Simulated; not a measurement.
# Cl3HOSn: molecular dynamics

Aim: follow the molecule's vibrations and see whether its bonds hold. The start is relaxed first. Runs: 100 steps of 0.25 fs at constant energy, with velocities drawn for 200 K; 100 steps of 0.5 fs under a Nosé-Hoover thermostat at 3000 K; 100 steps of 0.5 fs under a Langevin thermostat at 300 K. SMILES of the start: [OH][Sn]([Cl])([Cl])[Cl].

Method: RKS BHLYP/def2-SVP.

## Step 1: The system as given

Bond lengths: Sn1–Cl2 2.410 Å, Sn1–Cl3 2.410 Å, Sn1–Cl4 2.408 Å, Sn1–O5 1.959 Å, O5–H6 1.010 Å. Angles: Cl2–Sn1–Cl3 109.4°, Cl2–Sn1–Cl4 109.5°, Cl2–Sn1–O5 109.5°, Cl3–Sn1–Cl4 109.5°, Cl3–Sn1–O5 109.5°, Cl4–Sn1–O5 109.5°, Sn1–O5–H6 109.5°.

As a file:

```xyz
6

Sn    0.0000    0.0000    0.0000
Cl    0.0000    0.0000    2.4100
Cl    2.2726    0.0000   -0.8025
Cl   -1.1351    1.9666   -0.8025
O    -0.9232   -1.5994   -0.6527
H    -1.3778   -2.0650    0.1197
```

## Step 2: Preparing the start

The input, input.yaml:

```yaml
crystal:
  periodic: [false, false, false]
  atoms:
    - { symbol: Sn, position_ang: [0.0, 0.0, 0.0] }
    - { symbol: Cl, position_ang: [0.0, 0.0, 2.41] }
    - { symbol: Cl, position_ang: [2.2726, 0.0, -0.8025] }
    - { symbol: Cl, position_ang: [-1.1351, 1.9666, -0.8025] }
    - { symbol: O, position_ang: [-0.9232, -1.5994, -0.6527] }
    - { symbol: H, position_ang: [-1.3778, -2.065, 0.1197] }
basis:
  gaussian: { orbitals: def2-SVP }
hamiltonian:
  xc: { name: BHLYP }
relax:
  f_tol: 0.02
  max_steps: 40
output:
  orbitals: {}
```

On the command line:

```sh
> dft run input.yaml --threads 2 --pin off --max-ram 3072MiB --backend cpu --events-out ev --progress --plain --runs-dir out
```

What it wrote, shortened:

```text
Warning: RAYON_NUM_THREADS=2 ignored (pool sized by the plan → 2); use --threads N
[...]
Functional definition: BHLYP
[...]
1070 factors; integrals over basis functions are off by at most 3.1e-4 eV
[...]
mean field -45449.83125896 eV, -1670.2504917648 hartree, gradient 2.0e-5 eV, S^2 0.000000; 0 other end points of the search recorded, 0 dependent functions left out
[...]
reference -45449.83142806 eV, -1670.2504979791 hartree; 41, 41 occupied and 58, 58 virtual orbitals, 1070 factors
relax step   1: F+E_penalty+E_count = -45449.83125896 eV  Δ(F+E_penalty+E_count) = +0.000e0 eV  max|allowed force component| = 2.050e0 eV/Å  Δτ_max = 0.0000 Å  (26 SCF iters, accepted)
[...]
relax step   4: F+E_penalty+E_count = -45450.10473236 eV  Δ(F+E_penalty+E_count) = -9.425e-4 eV  max|allowed force component| = 4.075e-2 eV/Å  Δτ_max = 0.0123 Å  (30 SCF iters, accepted)
[...]
relax step   5: F+E_penalty+E_count = -45450.10496978 eV  Δ(F+E_penalty+E_count) = -2.374e-4 eV  max|allowed force component| = 8.076e-3 eV/Å  Δτ_max = 0.0105 Å  (30 SCF iters, accepted)
1070 factors; integrals over basis functions are off by at most 2.8e-4 eV
mean field -45450.10496978 eV, -1670.2605504519 hartree, gradient 1.5e-5 eV, S^2 0.000000; 1 other end points of the search recorded, 0 dependent functions left out
[...]
reference -45450.10513564 eV, -1670.2605565471 hartree; 41, 41 occupied and 58, 58 virtual orbitals, 1070 factors
Total energy: -45450.10513564 eV, -1670.2605565471 hartree
Atom 0 at     0.003961     0.019624     0.014455 Å, force     0.000153    -0.001112     0.001838 eV/Å
Atom 1 at    -0.001791     0.022858     2.336047 Å, force     0.001073     0.000984    -0.006179 eV/Å
Atom 2 at     2.174316    -0.004118    -0.780261 Å, force    -0.008076     0.000395     0.002133 eV/Å
Atom 3 at    -1.076534     1.910431    -0.766739 Å, force     0.003612    -0.004791     0.001321 eV/Å
Atom 4 at    -0.914792    -1.574317    -0.612393 Å, force     0.003014     0.004246     0.005020 eV/Å
Atom 5 at    -1.348661    -2.072279     0.080891 Å, force     0.000224     0.000278    -0.004132 eV/Å
Dipole moment:    -0.154919    -0.190444     0.194862 e Å
```

Run time: 17 s. Hardware: 2 threads of Arm Neoverse V2, shared host; peak memory 0.25 GiB.

Relaxation path:

```
step  energy from step 1 (eV)  largest force component (eV/Å)
   1                   0.0000                          2.0497
   2                  -0.1801                          1.0792
   3                  -0.2725                          0.1204
   4                  -0.2735                          0.0407
   5                  -0.2737                          0.0081
```

Step 1 is the start.

After: Bond lengths: Sn1–Cl2 2.322 Å, Sn1–Cl3 2.311 Å, Sn1–Cl4 2.314 Å, Sn1–O5 1.944 Å, O5–H6 0.958 Å. Angles: Cl2–Sn1–Cl3 110.3°, Cl2–Sn1–Cl4 109.6°, Cl2–Sn1–O5 108.8°, Cl3–Sn1–Cl4 109.3°, Cl3–Sn1–O5 108.9°, Cl4–Sn1–O5 109.9°, Sn1–O5–H6 114.0°.

## Step 3: Run 1

100 steps of 0.25 fs at constant energy, with velocities drawn for 200 K, from the relaxed start.

The input, input.yaml:

```yaml
crystal:
  periodic: [false, false, false]
  atoms:
    - { symbol: Sn, position_ang: [0.003961, 0.019624, 0.014455] }
    - { symbol: Cl, position_ang: [-0.001791, 0.022858, 2.336047] }
    - { symbol: Cl, position_ang: [2.174316, -0.004118, -0.780261] }
    - { symbol: Cl, position_ang: [-1.076534, 1.910431, -0.766739] }
    - { symbol: O, position_ang: [-0.914792, -1.574317, -0.612393] }
    - { symbol: H, position_ang: [-1.348661, -2.072279, 0.080891] }
basis:
  gaussian: { orbitals: def2-SVP }
hamiltonian:
  xc: { name: BHLYP }
md:
  timestep: 0.25
  n_steps: 100
  ensemble: nve
  temperature: 200.0
  initial_velocities: maxwell_boltzmann
  seed: 81396
```

On the command line:

```sh
> dft run input.yaml --threads 2 --pin off --max-ram 3072MiB --backend cpu --events-out ev --progress --plain --runs-dir out
```

What it wrote, shortened:

```text
Warning: RAYON_NUM_THREADS=2 ignored (pool sized by the plan → 2); use --threads N
[...]
Functional definition: BHLYP
[...]
1070 factors; integrals over basis functions are off by at most 2.8e-4 eV
[...]
mean field -45450.10497095 eV, -1670.2605504946 hartree, gradient 1.4e-5 eV, S^2 0.000000; 0 other end points of the search recorded, 0 dependent functions left out
[...]
reference -45450.10513671 eV, -1670.2605565863 hartree; 41, 41 occupied and 58, 58 virtual orbitals, 1070 factors
md step     0: t =     0.00 fs  T =   200.0 K  F+E_penalty+E_count = -45450.10497095 eV  E_kin = 0.103408 eV  conserved = -45450.00156295 eV  (26 SCF iters)
[...]
md step    12: t =     3.00 fs  T =   195.2 K  F+E_penalty+E_count = -45450.10247910 eV  E_kin = 0.100916 eV  conserved = -45450.00156267 eV  (20 SCF iters)
[...]
md step    24: t =     6.00 fs  T =   182.5 K  F+E_penalty+E_count = -45450.09593627 eV  E_kin = 0.094374 eV  conserved = -45450.00156209 eV  (20 SCF iters)
[...]
md step    36: t =     9.00 fs  T =   164.8 K  F+E_penalty+E_count = -45450.08676949 eV  E_kin = 0.085208 eV  conserved = -45450.00156173 eV  (20 SCF iters)
[...]
md step    48: t =    12.00 fs  T =   145.4 K  F+E_penalty+E_count = -45450.07675617 eV  E_kin = 0.075195 eV  conserved = -45450.00156110 eV  (20 SCF iters)
md step    49: t =    12.25 fs  T =   143.9 K  F+E_penalty+E_count = -45450.07594763 eV  E_kin = 0.074387 eV  conserved = -45450.00156111 eV  (20 SCF iters)
```

## Step 4: The output, continued: dynamics from the start

The log, continued, shortened:

```text
md step    50: t =    12.50 fs  T =   142.3 K  F+E_penalty+E_count = -45450.07514337 eV  E_kin = 0.073582 eV  conserved = -45450.00156109 eV  (20 SCF iters)
[...]
md step    62: t =    15.50 fs  T =   125.1 K  F+E_penalty+E_count = -45450.06622669 eV  E_kin = 0.064666 eV  conserved = -45450.00156045 eV  (20 SCF iters)
[...]
md step    74: t =    18.50 fs  T =   111.9 K  F+E_penalty+E_count = -45450.05940056 eV  E_kin = 0.057840 eV  conserved = -45450.00156031 eV  (20 SCF iters)
[...]
md step    86: t =    21.50 fs  T =   103.3 K  F+E_penalty+E_count = -45450.05499081 eV  E_kin = 0.053430 eV  conserved = -45450.00156088 eV  (20 SCF iters)
[...]
md step    98: t =    24.50 fs  T =    98.6 K  F+E_penalty+E_count = -45450.05254492 eV  E_kin = 0.050984 eV  conserved = -45450.00156122 eV  (20 SCF iters)
[...]
md step    99: t =    24.75 fs  T =    98.4 K  F+E_penalty+E_count = -45450.05241767 eV  E_kin = 0.050856 eV  conserved = -45450.00156131 eV  (20 SCF iters)
[...]
md step   100: t =    25.00 fs  T =    98.1 K  F+E_penalty+E_count = -45450.05229638 eV  E_kin = 0.050735 eV  conserved = -45450.00156138 eV  (26 SCF iters)
Total energy: -45450.05246238 eV, -1670.2586208405 hartree
Atom 0 at     0.011645     0.057572     0.004866 Å, force     0.319040    -0.776298     0.829250 eV/Å
Atom 1 at    -0.051854    -0.018786     2.374225 Å, force     0.091921     0.131213    -0.677425 eV/Å
Atom 2 at     2.176408    -0.064725    -0.821838 Å, force    -0.104582     0.170098     0.096751 eV/Å
Atom 3 at    -1.095817     1.899799    -0.759960 Å, force    -0.190827     0.378179    -0.172869 eV/Å
Atom 4 at    -0.836683    -1.601111    -0.554752 Å, force    -0.101969     0.077415    -0.086668 eV/Å
Atom 5 at    -1.128108    -2.146158     0.176470 Å, force    -0.013583     0.019394     0.010961 eV/Å
Dipole moment:    -0.124933    -0.078577     0.127723 e Å
```

Run time: 4 min. Hardware: 2 threads of Arm Neoverse V2, shared host; peak memory 0.24 GiB.

## Step 5: The trajectory

One step in 8; energies are changes from step 0:

```
time (fs)  T (K)  potential energy change (meV/atom)  total energy change (meV/atom)
      0.0    200                                 0.0                            0.00
      2.0    198                                 0.2                            0.00
      4.0    192                                 0.7                            0.00
      6.0    183                                 1.5                            0.00
      8.0    171                                 2.5                            0.00
     10.0    158                                 3.6                            0.00
     12.0    145                                 4.7                            0.00
     14.0    133                                 5.8                            0.00
     16.0    123                                 6.7                            0.00
     18.0    114                                 7.4                            0.00
     20.0    107                                 8.0                            0.00
     22.0    102                                 8.4                            0.00
     24.0     99                                 8.7                            0.00
     25.0     98                                 8.8                            0.00
```

time (fs), T (K) and a bar:
```
      0.0        200 ##############################
      1.0        199 ##############################
      2.2        197 #############################
      3.2        194 ############################
      4.2        191 ###########################
      5.5        185 ##########################
      6.5        180 ########################
      7.5        174 ######################
      8.8        166 ####################
      9.8        160 ##################
     10.8        153 ################
     12.0        145 ##############
     13.0        139 ############
     14.2        132 ##########
     15.2        126 ########
     16.2        121 #######
     17.5        116 #####
     18.5        112 ####
     19.5        109 ###
     20.8        105 ##
     21.8        103 #
     22.8        101 #
     24.0         99 
     25.0         98
```

## Step 6: Positions and forces

Positions (Å) and forces (eV/Å):

```xyz
6
time_fs=3.0 T=195 dE=0.0025
Sn    0.005    0.026    0.012    0.031   -0.251    0.159
Cl   -0.008    0.017    2.344    0.010    0.014   -0.170
Cl    2.175   -0.012   -0.786   -0.027    0.022    0.018
Cl   -1.077    1.907   -0.765   -0.054    0.103   -0.045
O    -0.907   -1.582   -0.607    0.016    0.084    0.098
H    -1.321   -2.081    0.100    0.024    0.027   -0.060
6
time_fs=6.2 T=181 dE=0.0097
Sn    0.005    0.032    0.010    0.071   -0.508    0.319
Cl   -0.015    0.012    2.353    0.020    0.030   -0.331
Cl    2.176   -0.021   -0.791   -0.048    0.045    0.034
Cl   -1.079    1.903   -0.763   -0.116    0.216   -0.093
O    -0.898   -1.590   -0.601    0.109    0.264    0.041
H    -1.289   -2.089    0.116   -0.036   -0.048    0.030
6
time_fs=9.5 T=162 dE=0.0199
Sn    0.006    0.038    0.008    0.117   -0.723    0.469
Cl   -0.022    0.006    2.361    0.032    0.047   -0.467
Cl    2.177   -0.029   -0.797   -0.066    0.068    0.049
Cl   -1.080    1.900   -0.761   -0.170    0.317   -0.136
O    -0.888   -1.597   -0.594    0.075    0.271    0.151
H    -1.260   -2.100    0.133    0.013    0.019   -0.066
6
time_fs=12.5 T=142 dE=0.0298
Sn    0.007    0.044    0.006    0.163   -0.870    0.591
Cl   -0.028    0.001    2.366    0.043    0.064   -0.567
Cl    2.177   -0.036   -0.802   -0.082    0.089    0.062
Cl   -1.082    1.898   -0.760   -0.209    0.389   -0.168
O    -0.879   -1.601   -0.587    0.091    0.328    0.112
H    -1.233   -2.109    0.144   -0.006   -0.001   -0.029
6
time_fs=15.5 T=125 dE=0.0387
Sn    0.008    0.048    0.005    0.209   -0.954    0.693
Cl   -0.034   -0.004    2.371    0.055    0.081   -0.640
Cl    2.177   -0.044   -0.807   -0.095    0.110    0.073
Cl   -1.085    1.896   -0.759   -0.234    0.435   -0.190
O    -0.869   -1.603   -0.580    0.094    0.358    0.036
H    -1.206   -2.119    0.152   -0.030   -0.030    0.028
6
time_fs=18.8 T=111 dE=0.0460
Sn    0.009    0.052    0.004    0.257   -0.966    0.777
Cl   -0.040   -0.010    2.374    0.068    0.100   -0.686
Cl    2.177   -0.051   -0.812   -0.104    0.132    0.083
Cl   -1.088    1.896   -0.759   -0.240    0.451   -0.199
O    -0.858   -1.604   -0.572    0.002    0.230    0.089
H    -1.179   -2.131    0.163    0.017    0.054   -0.065
6
time_fs=22.0 T=102 dE=0.0505
Sn    0.010    0.055    0.004    0.295   -0.900    0.823
Cl   -0.046   -0.015    2.375    0.081    0.117   -0.698
Cl    2.177   -0.058   -0.818   -0.107    0.152    0.091
Cl   -1.092    1.898   -0.759   -0.224    0.429   -0.192
O    -0.847   -1.603   -0.563   -0.020    0.209   -0.061
H    -1.152   -2.139    0.169   -0.025   -0.008    0.037
6
time_fs=25.0 T=98 dE=0.0527
Sn    0.012    0.058    0.005    0.319   -0.776    0.829
Cl   -0.052   -0.019    2.374    0.092    0.131   -0.677
Cl    2.176   -0.065   -0.822   -0.105    0.170    0.097
Cl   -1.096    1.900   -0.760   -0.191    0.378   -0.173
O    -0.837   -1.601   -0.555   -0.102    0.077   -0.087
H    -1.128   -2.146    0.176   -0.014    0.019    0.011
```

Reading of run 1. The temperature starts at 200 K and averages 114 K in the second half, where it still falls, from 142 to 98 K. About half is expected from a start at a minimum: kinetic energy passes into potential energy until both shares match. The total energy strays from its start by at most 0.00 meV/atom, under 0.1 % of the mean kinetic energy, which is good for a step of 0.25 fs. No bond forms or breaks.

## Step 7: Run 2

100 steps of 0.5 fs under a Nosé-Hoover thermostat at 3000 K, starting from the last frame of an earlier run, with new velocities. H is given a mass of 3.016 u.

The input, input.yaml:

```yaml
crystal:
  periodic: [false, false, false]
  atoms:
    - { symbol: Sn, position_ang: [0.011645, 0.057572, 0.004866] }
    - { symbol: Cl, position_ang: [-0.051854, -0.018786, 2.374225] }
    - { symbol: Cl, position_ang: [2.176408, -0.064725, -0.821838] }
    - { symbol: Cl, position_ang: [-1.095817, 1.899799, -0.75996] }
    - { symbol: O, position_ang: [-0.836683, -1.601111, -0.554752] }
    - { symbol: H, position_ang: [-1.128108, -2.146158, 0.17647] }
basis:
  gaussian: { orbitals: def2-SVP }
hamiltonian:
  xc: { name: BHLYP }
md:
  timestep: 0.5
  n_steps: 100
  ensemble: nvt_nose_hoover
  temperature: 3000.0
  initial_velocities: maxwell_boltzmann
  seed: 574280
  nose_hoover: { tau: 50.0, chain_length: 3 }
  masses: [{ species: H, mass: 3.016 }]
```

On the command line:

```sh
> dft run input.yaml --threads 2 --pin off --max-ram 3072MiB --backend cpu --events-out ev --progress --plain --runs-dir out
```

What it wrote, shortened:

```text
Warning: RAYON_NUM_THREADS=2 ignored (pool sized by the plan → 2); use --threads N
[...]
Functional definition: BHLYP
[...]
1069 factors; integrals over basis functions are off by at most 2.9e-4 eV
[...]
mean field -45450.05231083 eV, -1670.2586152710 hartree, gradient 6.6e-5 eV, S^2 0.000000; 0 other end points of the search recorded, 0 dependent functions left out
[...]
reference -45450.05247685 eV, -1670.2586213721 hartree; 41, 41 occupied and 58, 58 virtual orbitals, 1069 factors
md step     0: t =     0.00 fs  T =  3000.0 K  F+E_penalty+E_count = -45450.05231083 eV  E_kin = 1.551120 eV  conserved = -45448.50119084 eV  (25 SCF iters)
[...]
md step    12: t =     6.00 fs  T =  2632.7 K  F+E_penalty+E_count = -45449.85881183 eV  E_kin = 1.361236 eV  conserved = -45448.50009026 eV  (34 SCF iters)
[...]
md step    24: t =    12.00 fs  T =  1682.9 K  F+E_penalty+E_count = -45449.35704211 eV  E_kin = 0.870113 eV  conserved = -45448.49724506 eV  (34 SCF iters)
[...]
md step    36: t =    18.00 fs  T =  1455.6 K  F+E_penalty+E_count = -45449.22262159 eV  E_kin = 0.752601 eV  conserved = -45448.49847744 eV  (34 SCF iters)
[...]
md step    48: t =    24.00 fs  T =  1068.6 K  F+E_penalty+E_count = -45448.99104064 eV  E_kin = 0.552497 eV  conserved = -45448.49574761 eV  (35 SCF iters)
md step    49: t =    24.50 fs  T =  1133.4 K  F+E_penalty+E_count = -45449.02240965 eV  E_kin = 0.586016 eV  conserved = -45448.49584214 eV  (34 SCF iters)
```

## Step 8: More of the same log: dynamics from the last frame of an earlier run

Output, continued, shortened:

```text
md step    50: t =    25.00 fs  T =  1248.7 K  F+E_penalty+E_count = -45449.07971847 eV  E_kin = 0.645632 eV  conserved = -45448.49605250 eV  (34 SCF iters)
[...]
md step    62: t =    31.00 fs  T =  1723.7 K  F+E_penalty+E_count = -45449.26507514 eV  E_kin = 0.891231 eV  conserved = -45448.49338801 eV  (30 SCF iters)
[...]
md step    74: t =    37.00 fs  T =  1524.6 K  F+E_penalty+E_count = -45449.08877745 eV  E_kin = 0.788302 eV  conserved = -45448.49586555 eV  (30 SCF iters)
[...]
md step    86: t =    43.00 fs  T =  2165.2 K  F+E_penalty+E_count = -45449.34988038 eV  E_kin = 1.119469 eV  conserved = -45448.50132157 eV  (29 SCF iters)
[...]
md step    98: t =    49.00 fs  T =  2194.2 K  F+E_penalty+E_count = -45449.26984155 eV  E_kin = 1.134502 eV  conserved = -45448.49971307 eV  (29 SCF iters)
[...]
md step    99: t =    49.50 fs  T =  2080.7 K  F+E_penalty+E_count = -45449.19922141 eV  E_kin = 1.075799 eV  conserved = -45448.49842497 eV  (29 SCF iters)
[...]
md step   100: t =    50.00 fs  T =  1916.2 K  F+E_penalty+E_count = -45449.10302602 eV  E_kin = 0.990762 eV  conserved = -45448.49731022 eV  (27 SCF iters)
Total energy: -45449.10319307 eV, -1670.2237358369 hartree
Atom 0 at    -0.007382     0.160447     0.122182 Å, force     1.401263     0.255640    -1.180126 eV/Å
Atom 1 at     0.060075    -0.324605     2.369590 Å, force     0.247496     0.544803     0.426920 eV/Å
Atom 2 at     2.258687    -0.124385    -0.892647 Å, force    -1.780586     0.288748     0.932942 eV/Å
Atom 3 at    -1.142294     1.769350    -1.091916 Å, force     0.227626     0.521889     0.404514 eV/Å
Atom 4 at    -1.162793    -1.292270    -0.401389 Å, force     3.226957    -3.282599    -0.575273 eV/Å
Atom 5 at    -0.385727    -2.004510    -0.466059 Å, force    -3.322755     1.671520    -0.008977 eV/Å
Dipole moment:     0.132600     0.026255     0.194467 e Å
```

It took 4.9 min on 2 threads of Arm Neoverse V2, shared host; peak memory 0.25 GiB.

## Step 9: What the atoms did

One step in 8; energies are changes from step 0:

```
time (fs)  T (K)  potential energy change (meV/atom)  conserved energy change (meV/atom)
      0.0   3000                                 0.0                                0.00
      4.0   2481                                45.3                                0.43
      8.0   1837                               101.7                                0.75
     12.0   1683                               115.9                                0.66
     16.0   1278                               153.1                                0.92
     20.0   1892                               102.0                                0.16
     24.0   1069                               176.9                                0.91
     28.0   2318                                73.4                                0.10
     32.0   1993                               109.1                                0.68
     36.0   1858                               129.9                                0.75
     40.0   1516                               166.2                                0.84
     44.0   1812                               150.5                                0.16
     48.0   2146                               130.7                               -0.07
     50.0   1916                               158.2                                0.65
```

time (fs), T (K) and a bar:
```
      0.0       3000 ##############################
      2.0       2379 ####################
      4.5       2639 ########################
      6.5       2469 ######################
      8.5       1657 #########
     11.0       1452 ######
     13.0       1951 ##############
     15.0       1783 ###########
     17.5       1229 ##
     19.5       1922 #############
     21.5       1472 ######
     24.0       1069 
     26.0       1601 ########
     28.5       2351 ####################
     30.5       1777 ###########
     32.5       2213 ##################
     35.0       2236 ##################
     37.0       1525 #######
     39.0       1337 ####
     41.5       1975 ##############
     43.5       2041 ###############
     45.5       1118 #
     48.0       2146 #################
     50.0       1916 #############
```

(Part 1 of 2 ends here.)
